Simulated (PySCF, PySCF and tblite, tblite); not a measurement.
**C5H10AsBN2: a path driven as pyramidal inversion, and NMR exchange**

How fast is pyramidal inversion in C5H10AsBN2 (`N#CB([AsH2])N1CCCC1`), and when do the exchanging lines merge?

Computed with tblite 0.8.0 (tight binding) and PySCF 2.14.0 (DFT, with response routines of our own); each step states its level. Atoms count from 0 throughout.

## 1. The molecule as given

19 atoms, charge 0, multiplicity 1; geometry from: force field or distance geometry start.

Bonds of the start (Å): As3–H10 1.57, As3–H9 1.55, B2–As3 2.05, B2–N4 1.55, C1–B2 1.53, C5–C6 1.51, C5–H11 1.12, C5–H12 1.10, C6–C7 1.53, C6–H13 1.11, C6–H14 1.11, C7–C8 1.52, C7–H15 1.12, C7–H16 1.12, C8–H17 1.11, C8–H18 1.12, N0–C1 1.16, N4–C5 1.47, N4–C8 1.46.

## 2. GFN2-xTB relaxation, start minimum

Job settings and geometry (Å):

```
{"job": {"xc": "GFN2-xTB", "basis": "xTB", "kind": "relax"}, "charge": 0, "multiplicity": 1}
N      3.513000    -0.973900    -2.040700
C      2.687300    -0.514500    -1.360700
B      1.624900     0.076800    -0.434200
As     2.148200     1.525500     0.913100
N      0.161800    -0.413400    -0.556500
C     -0.778600     0.656300    -0.915200
C     -2.140900     0.209600    -0.426000
C     -1.859200    -0.869900     0.617000
C     -0.345400    -1.003000     0.674700
H      2.967200     2.306300    -0.144200
H      3.381900     0.687000     1.399400
H     -0.518100     1.615700    -0.410200
H     -0.788300     0.813100    -2.003300
H     -2.698000     1.055700     0.022300
H     -2.734200    -0.206200    -1.264300
H     -2.283000    -0.593600     1.618100
H     -2.315100    -1.834900     0.291100
H     -0.049000    -2.072700     0.742900
H      0.015700    -0.454800     1.582400
```

Started as:

```bash
> OMP_NUM_THREADS=1 python ens_run.py task.json out
```

One launch serves the whole session.

What it wrote:

```text
step      E/eV     max force
  0    -685.26846    1.670
  1    -685.34565    4.222
  2    -685.40094    1.681
  3    -685.45618    0.671
  4    -685.47611    0.427
  5    -685.49926    0.508
  6    -685.51240    0.347
  7    -685.52328    0.212
  8    -685.52740    0.104
  9    -685.52912    0.085
 10    -685.53017    0.080
 11    -685.53130    0.068
 12    -685.53233    0.075
 13    -685.53331    0.077
 14    -685.53443    0.087
 15    -685.53593    0.100
 16    -685.53782    0.112
 17    -685.53989    0.123
 18    -685.54184    0.124
 19    -685.54355    0.136
 20    -685.54499    0.101
 21    -685.54626    0.090
 22    -685.54766    0.110
 23    -685.54959    0.148
 24    -685.55248    0.182
 25    -685.55642    0.173
 26    -685.56032    0.127
 27    -685.56311    0.095
 28    -685.56486    0.093
 29    -685.56597    0.092
 30    -685.56699    0.092
 31    -685.56795    0.077
 32    -685.56859    0.056
 33    -685.56894    0.050
 34    -685.56919    0.053
 35    -685.56950    0.056
 36    -685.56994    0.058
 37    -685.57049    0.069
 38    -685.57115    0.060
 39    -685.57196    0.073
 40    -685.57293    0.067
 41    -685.57393    0.072
 42    -685.57476    0.062
 43    -685.57532    0.047
 44    -685.57570    0.036
 45    -685.57604    0.045
 46    -685.57631    0.043
 47    -685.57649    0.029
 48    -685.57658    0.019
 49    -685.57663    0.020
 50    -685.57667    0.017
 51    -685.57670    0.011
 52    -685.57672    0.010
 53    -685.57674    0.009
 54    -685.57675    0.008
 55    -685.57676    0.007
 56    -685.57677    0.005
 57    -685.57677    0.003
 58    -685.57677    0.004
 59    -685.57677    0.005
 60    -685.57678    0.006
 61    -685.57678    0.007
 62    -685.57679    0.009
 63    -685.57680    0.010
 64    -685.57680    0.015
 65    -685.57681    0.009
 66    -685.57684    0.020
 67    -685.57687    0.031
 68    -685.57697    0.046
 69    -685.57712    0.092
 70    -685.57743    0.072
 71    -685.57560    0.730
 72    -685.58418    0.228
 73    -685.59001    0.285
 74    -685.57591    1.034
 75    -685.59826    0.190
 76    -685.60277    0.289
 77    -685.60725    0.832
 78    -685.62618    0.461
 79    -685.63792    0.256
 80    -685.68505    1.158
 81    -685.71888    1.565
 82    -685.78029    0.648
 83    -685.84505    2.243
 84    -686.00344    1.321
 85    -686.07477    2.816
 86    -686.26805    0.887
 87    -686.39043    2.404
 88    -686.49134    0.840
 89    -686.49639    1.435
 90    -686.56001    0.789
 91    -686.58396    0.582
 92    -686.61468    0.563
 93    -686.65569    0.739
 94    -686.68623    0.424
 95    -686.72545    0.288
 96    -686.73958    0.372
 97    -686.75290    0.330
 98    -686.76741    0.347
 99    -686.78336    0.274
100    -686.79535    0.581
101    -686.80541    0.231
102    -686.81365    0.248
103    -686.82267    0.187
104    -686.82822    0.155
105    -686.83249    0.141
106    -686.83576    0.130
107    -686.83826    0.134
108    -686.84100    0.151
109    -686.84347    0.147
110    -686.84518    0.146
111    -686.84678    0.155
112    -686.84862    0.143
113    -686.85039    0.121
114    -686.85190    0.086
115    -686.85304    0.068
116    -686.85400    0.068
117    -686.85491    0.066
118    -686.85567    0.054
119    -686.85622    0.046
120    -686.85660    0.040
121    -686.85691    0.037
122    -686.85721    0.031
123    -686.85754    0.037
124    -686.85791    0.053
125    -686.85833    0.073
126    -686.85882    0.075
127    -686.85943    0.098
128    -686.86019    0.083
129    -686.86118    0.094
130    -686.86238    0.100
131    -686.86374    0.091
132    -686.86492    0.089
133    -686.86620    0.087
134    -686.86734    0.101
135    -686.86840    0.084
136    -686.86918    0.108
137    -686.86986    0.101
138    -686.87044    0.062
139    -686.87117    0.061
140    -686.87196    0.077
141    -686.87285    0.069
142    -686.87356    0.059
143    -686.87405    0.048
144    -686.87443    0.042
145    -686.87484    0.046
146    -686.87525    0.061
147    -686.87566    0.050
148    -686.87608    0.057
149    -686.87657    0.053
150    -686.87698    0.072
151    -686.87755    0.057
152    -686.87824    0.062
153    -686.87903    0.108
154    -686.87977    0.128
155    -686.88023    0.069
156    -686.88096    0.063
157    -686.88158    0.067
158    -686.88237    0.085
159    -686.88308    0.095
160    -686.88381    0.069
161    -686.88446    0.070
162    -686.88513    0.113
163    -686.88580    0.085
164    -686.88657    0.082
165    -686.88734    0.066
166    -686.88788    0.073
167    -686.88825    0.044
168    -686.88878    0.041
169    -686.88920    0.042
170    -686.88952    0.038
171    -686.88976    0.032
172    -686.88997    0.031
173    -686.89019    0.042
174    -686.89042    0.038
175    -686.89072    0.050
176    -686.89106    0.046
177    -686.89144    0.061
178    -686.89177    0.066
179    -686.89213    0.064
180    -686.89259    0.063
181    -686.89321    0.056
182    -686.89369    0.079
183    -686.89448    0.056
184    -686.89498    0.058
185    -686.89556    0.049
186    -686.89608    0.055
187    -686.89662    0.053
188    -686.89707    0.082
189    -686.89739    0.045
190    -686.89768    0.060
191    -686.89805    0.050
192    -686.89857    0.101
193    -686.89895    0.055
194    -686.89955    0.054
195    -686.90036    0.058
196    -686.90080    0.077
197    -686.90116    0.053
198    -686.90154    0.047
199    -686.90187    0.039
200    -686.90210    0.039
201    -686.90228    0.034
202    -686.90254    0.050
203    -686.90281    0.037
204    -686.90305    0.041
205    -686.90324    0.042
206    -686.90340    0.047
207    -686.90355    0.045
208    -686.90370    0.037
209    -686.90387    0.035
210    -686.90403    0.034
211    -686.90419    0.036
212    -686.90430    0.024
213    -686.90437    0.019
214    -686.90442    0.015
215    -686.90446    0.019
216    -686.90449    0.017
217    -686.90453    0.019
218    -686.90456    0.015
219    -686.90459    0.012
220    -686.90461    0.017
221    -686.90463    0.011
222    -686.90464    0.008
223    -686.90466    0.007
224    -686.90466    0.006
225    -686.90467    0.005
226    -686.90467    0.004
227    -686.90467    0.004
228    -686.90468    0.004
229    -686.90468    0.004
230    -686.90468    0.004
231    -686.90468    0.002
```

Gain 1.636 eV; displacement 1.18 Å root mean square.

## 3. Relaxed scan, inversion

Job settings and geometry (Å):

```
{"job": {"xc": "GFN2-xTB", "basis": "xTB", "coordinate": [["t", [10, 2, 9, 3], 0.3333333333333333], ["t", [2, 9, 10, 3], 0.3333333333333333], ["t", [9, 10, 2, 3], 0.3333333333333333]], "kind": "drive"}, "charge": 0, "multiplicity": 1}
N      2.695080     0.645108    -2.751107
C      2.209336     0.398430    -1.737790
B      1.642011     0.086692    -0.360667
As     2.909138    -0.122189     1.220230
N      0.281961    -0.086140    -0.227775
C     -0.699603     0.005823    -1.302328
C     -2.040903     0.174281    -0.594416
C     -1.844138    -0.674466     0.659073
C     -0.393177    -0.375374     1.029459
H      2.261702     1.014439     1.976567
H      3.932578     0.830054     0.677339
H     -0.461127     0.831630    -1.975047
H     -0.691561    -0.922261    -1.888137
H     -2.194443     1.219262    -0.321212
H     -2.877314    -0.155082    -1.206598
H     -2.535252    -0.420741     1.459828
H     -1.962919    -1.731312     0.416022
H      0.092946    -1.211946     1.544780
H     -0.334119     0.503044     1.687361
```

What it wrote:

```text
point  coordinate     E/eV
  0    -44.100     -686.73618
  1    -31.900     -686.28591
  2    -17.100     -685.75671
  3      0.000     -685.49740
  4     17.100     -685.76500
  5     31.800     -686.28771
  6     44.000     -686.73478
  7     53.300     -686.90042
```

The highest point is number 3, 28.6 kcal/mol above the first.

## 4. Nudged elastic band, leg 1

The job, as its differences from that of step 3:

```diff
@@ -1,2 +1,2 @@
-{"job": {"xc": "GFN2-xTB", "basis": "xTB", "coordinate": [["t", [10, 2, 9, 3], 0.3333333333333333], ["t", [2, 9, 10, 3], 0.3333333333333333], ["t", [9, 10, 2, 3], 0.3333333333333333]], "kind": "drive"}, "charge": 0, "multiplicity": 1}
+{"job": {"xc": "GFN2-xTB", "basis": "xTB", "kind": "neb"}, "charge": 0, "multiplicity": 1}
 N      2.695080     0.645108    -2.751107
```

What it wrote:

```text
image   E - E0 / eV
  0       0.0000
  1       0.0282
  2       0.4105
  3       1.4102
  4       0.1908
  5       0.0241
  6       0.0036
```

The highest point is number 3, 32.5 kcal/mol above the first.

## 5. Saddle search, leg 1

Job settings and geometry (Å):

```
{"job": {"xc": "GFN2-xTB", "basis": "xTB", "kind": "saddle"}, "charge": 0, "multiplicity": 1}
N      2.682812     0.793602    -2.730527
C      2.209026     0.542485    -1.712862
B      1.594814     0.263073    -0.350154
As     2.793868     0.353901     1.109275
N      0.226878    -0.009565    -0.205105
C     -0.757841    -0.083642    -1.267682
C     -2.098441     0.083847    -0.554823
C     -1.843755    -0.613427     0.780062
C     -0.395126    -0.234731     1.084889
H      2.534083     0.246423     2.553174
H      4.235993     0.573839     1.035257
H     -0.575362     0.686103    -2.020695
H     -0.709901    -1.062807    -1.764889
H     -2.307422     1.141946    -0.392485
H     -2.923331    -0.355353    -1.111343
H     -2.528221    -0.294758     1.563457
H     -1.932043    -1.693683     0.658100
H      0.137611    -1.023399     1.637484
H     -0.343644     0.686146     1.688868
```

What it wrote:

```text
step      E/eV     max force
  0    -685.49444   0.0557
  1    -685.49806   0.0340
  2    -685.49842   0.0170
  3    -685.49844   0.0136
  4    -685.49845   0.0032
lowest wavenumbers (cm-1): -788.9 53.9 77.0 83.5 106.1 164.8
```

Point group C1; 1 imaginary mode, 789i cm⁻¹, carried by H9, H10, B2. Steps downhill from it reached both ends.

## 6. Shieldings, start: B3LYP/pcSseg-1 in water

Job settings and geometry (Å):

```
{"job": {"kind": "nmr", "xc": "B3LYP", "basis": "pcSseg-1", "solvent": "water", "pop": false}, "charge": 0, "multiplicity": 1}
N      2.695080     0.645108    -2.751107
C      2.209336     0.398430    -1.737790
B      1.642011     0.086692    -0.360667
As     2.909138    -0.122189     1.220230
N      0.281961    -0.086140    -0.227775
C     -0.699603     0.005823    -1.302328
C     -2.040903     0.174281    -0.594416
C     -1.844138    -0.674466     0.659073
C     -0.393177    -0.375374     1.029459
H      2.261702     1.014439     1.976567
H      3.932578     0.830054     0.677339
H     -0.461127     0.831630    -1.975047
H     -0.691561    -0.922261    -1.888137
H     -2.194443     1.219262    -0.321212
H     -2.877314    -0.155082    -1.206598
H     -2.535252    -0.420741     1.459828
H     -1.962919    -1.731312     0.416022
H      0.092946    -1.211946     1.544780
H     -0.334119     0.503044     1.687361
```

What it wrote:

```text
coarse grid: 73376 points
cycle   1  E = -2566.5544873419  dE =  2.541e-01  |g| = 8.194e-01  |ddm| = 4.049e+00
cycle   2  E = -2566.5126043658  dE =  4.188e-02  |g| = 8.057e-01  |ddm| = 9.086e-01
cycle   3  E = -2566.5857468132  dE = -7.314e-02  |g| = 3.621e-01  |ddm| = 6.589e-01
cycle   4  E = -2566.6125507771  dE = -2.680e-02  |g| = 8.967e-02  |ddm| = 2.320e-01
cycle   5  E = -2566.6139743836  dE = -1.424e-03  |g| = 2.006e-02  |ddm| = 7.433e-02
cycle   6  E = -2566.6140537062  dE = -7.932e-05  |g| = 8.782e-03  |ddm| = 2.078e-02
cycle   7  E = -2566.6140698087  dE = -1.610e-05  |g| = 1.368e-03  |ddm| = 6.911e-03
cycle   8  E = -2566.6140701858  dE = -3.772e-07  |g| = 4.731e-04  |ddm| = 1.441e-03
final grid: 156032 points
cycle   9  E = -2566.6140587785  dE = -1.246e-07  |g| = 6.244e-04  |ddm| = 2.807e-03
cycle  10  E = -2566.6140586383  dE =  1.402e-07  |g| = 1.024e-03  |ddm| = 1.332e-03
cycle  11  E = -2566.6140588587  dE = -2.204e-07  |g| = 2.392e-04  |ddm| = 7.637e-04
cycle  12  E = -2566.6140588706  dE = -1.194e-08  |g| = 1.743e-05  |ddm| = 1.533e-04
cycle  13  E = -2566.6140588707  dE = -6.730e-11  |g| = 8.045e-06  |ddm| = 2.133e-05
converged SCF energy = -2566.6140588707

GIAO shielding tensors (ppm)
atom      isotropic    diamagn.    paramagn.     s11        s22        s33       span
  0 N      -79.552     342.673    -422.225   -234.487   -203.888    199.720    434.206
  1 C       49.823     261.421    -211.598    -79.289    -62.862    291.622    370.911
  2 B       63.974     193.868    -129.894      4.277     77.008    110.636    106.358
  3 As    1824.242    2877.114   -1052.872   1724.808   1802.367   1945.552    220.743
  4 N       70.178     326.328    -256.150    -84.534    130.684    164.384    248.918
  5 C      123.346     245.249    -121.902     87.659    123.567    158.812     71.153
  6 C      150.167     249.908     -99.741    126.964    160.999    162.538     35.575
  7 C      150.446     249.712     -99.266    126.122    160.978    164.239     38.118
  8 C      125.135     245.978    -120.843     93.142    124.904    157.360     64.218
  9 H       29.218      30.061      -0.843     21.836     25.715     40.103     18.266
 10 H       29.444      28.494       0.950     22.116     24.725     41.491     19.375
 11 H       27.668      31.380      -3.711     22.673     28.569     31.763      9.091
 12 H       28.004      30.497      -2.493     22.838     27.374     33.798     10.960
 13 H       29.821      31.103      -1.282     25.655     27.673     36.137     10.482
 14 H       29.712      28.846       0.866     25.349     26.811     36.978     11.629
 15 H       29.642      29.165       0.477     25.279     26.956     36.691     11.412
 16 H       29.715      30.486      -0.771     25.138     27.791     36.217     11.080
 17 H       28.124      30.786      -2.663     22.456     30.218     31.697      9.242
 18 H       28.197      31.682      -3.485     22.649     29.158     32.784     10.135
```

It took 53 s on 1 thread of Arm Neoverse V2, shared host; peak memory 1.2 GiB.

Key values: HOMO -6.99 eV, LUMO -1.54 eV; dipole 6.90 D.

## 7. Shieldings, saddle of leg 1: B3LYP/pcSseg-1 in water

Job settings and geometry (Å):

```
{"job": {"kind": "nmr", "xc": "B3LYP", "basis": "pcSseg-1", "solvent": "water", "pop": false}, "charge": 0, "multiplicity": 1}
N      2.694629     0.781450    -2.722749
C      2.206814     0.559908    -1.704719
B      1.587517     0.277860    -0.345185
As     2.788704     0.387527     1.111128
N      0.226157    -0.025918    -0.205148
C     -0.756667    -0.111221    -1.267216
C     -2.090423     0.106592    -0.556310
C     -1.857057    -0.599323     0.778122
C     -0.394339    -0.272975     1.082189
H      2.565869     0.192022     2.551942
H      4.210225     0.709952     1.021404
H     -0.555384     0.630385    -2.042705
H     -0.732273    -1.107129    -1.732822
H     -2.257428     1.172297    -0.394388
H     -2.931798    -0.301722    -1.111520
H     -2.528445    -0.257341     1.562962
H     -1.984427    -1.675592     0.655035
H      0.116367    -1.094146     1.607344
H     -0.308041     0.627375     1.712638
```

What it wrote:

```text
coarse grid: 73376 points
cycle   1  E = -2566.5109566246  dE =  4.098e-01  |g| = 8.482e-01  |ddm| = 4.106e+00
cycle   2  E = -2566.4504689717  dE =  6.049e-02  |g| = 8.930e-01  |ddm| = 1.004e+00
cycle   3  E = -2566.5520492446  dE = -1.016e-01  |g| = 3.471e-01  |ddm| = 7.509e-01
cycle   4  E = -2566.5762753519  dE = -2.423e-02  |g| = 9.726e-02  |ddm| = 2.311e-01
cycle   5  E = -2566.5779330443  dE = -1.658e-03  |g| = 3.040e-02  |ddm| = 7.942e-02
cycle   6  E = -2566.5781300788  dE = -1.970e-04  |g| = 9.062e-03  |ddm| = 2.749e-02
cycle   7  E = -2566.5781470143  dE = -1.694e-05  |g| = 9.825e-04  |ddm| = 7.749e-03
cycle   8  E = -2566.5781472529  dE = -2.387e-07  |g| = 3.530e-04  |ddm| = 1.381e-03
final grid: 156032 points
cycle   9  E = -2566.5781023532  dE = -8.590e-08  |g| = 5.124e-04  |ddm| = 2.766e-03
cycle  10  E = -2566.5781022294  dE =  1.238e-07  |g| = 8.855e-04  |ddm| = 1.078e-03
cycle  11  E = -2566.5781024169  dE = -1.875e-07  |g| = 1.965e-04  |ddm| = 6.408e-04
cycle  12  E = -2566.5781024252  dE = -8.304e-09  |g| = 1.575e-05  |ddm| = 1.274e-04
cycle  13  E = -2566.5781024252  dE = -4.729e-11  |g| = 5.818e-06  |ddm| = 1.663e-05
converged SCF energy = -2566.5781024252

GIAO shielding tensors (ppm)
atom      isotropic    diamagn.    paramagn.     s11        s22        s33       span
  0 N      -76.226     342.129    -418.354   -229.032   -222.054    222.409    451.441
  1 C       51.540     260.525    -208.986    -71.409    -64.889    290.918    362.327
  2 B       77.310     195.679    -118.369     26.085     95.106    110.739     84.654
  3 As    1718.349    2878.862   -1160.514   1590.577   1760.242   1804.226    213.649
  4 N      119.489     327.075    -207.586     11.280    165.057    182.131    170.851
  5 C      125.158     244.570    -119.412     91.903    124.654    158.916     67.013
  6 C      149.676     249.767    -100.091    126.236    160.158    162.634     36.398
  7 C      150.683     249.852     -99.168    124.726    161.774    165.550     40.824
  8 C      125.921     246.333    -120.412     93.060    122.508    162.195     69.135
  9 H       27.433      29.471      -2.038     19.011     22.691     40.597     21.586
 10 H       27.870      28.047      -0.176     19.628     22.319     41.663     22.035
 11 H       27.796      31.065      -3.269     22.650     28.565     32.172      9.523
 12 H       28.155      30.391      -2.236     22.807     27.095     34.562     11.755
 13 H       29.934      31.039      -1.105     25.739     27.777     36.284     10.545
 14 H       29.789      28.854       0.934     25.339     26.884     37.143     11.803
 15 H       29.645      29.324       0.320     25.178     27.022     36.733     11.556
 16 H       29.727      30.651      -0.924     24.947     27.838     36.394     11.447
 17 H       28.631      31.685      -3.053     23.294     30.220     32.380      9.086
 18 H       28.597      32.087      -3.489     23.135     29.543     33.113      9.978
```

It took 53 s on 1 thread of Arm Neoverse V2, shared host; peak memory 1.2 GiB.

Key values: HOMO -5.71 eV, LUMO -1.24 eV; dipole 6.62 D.

(Part 1 of 2 ends here.)
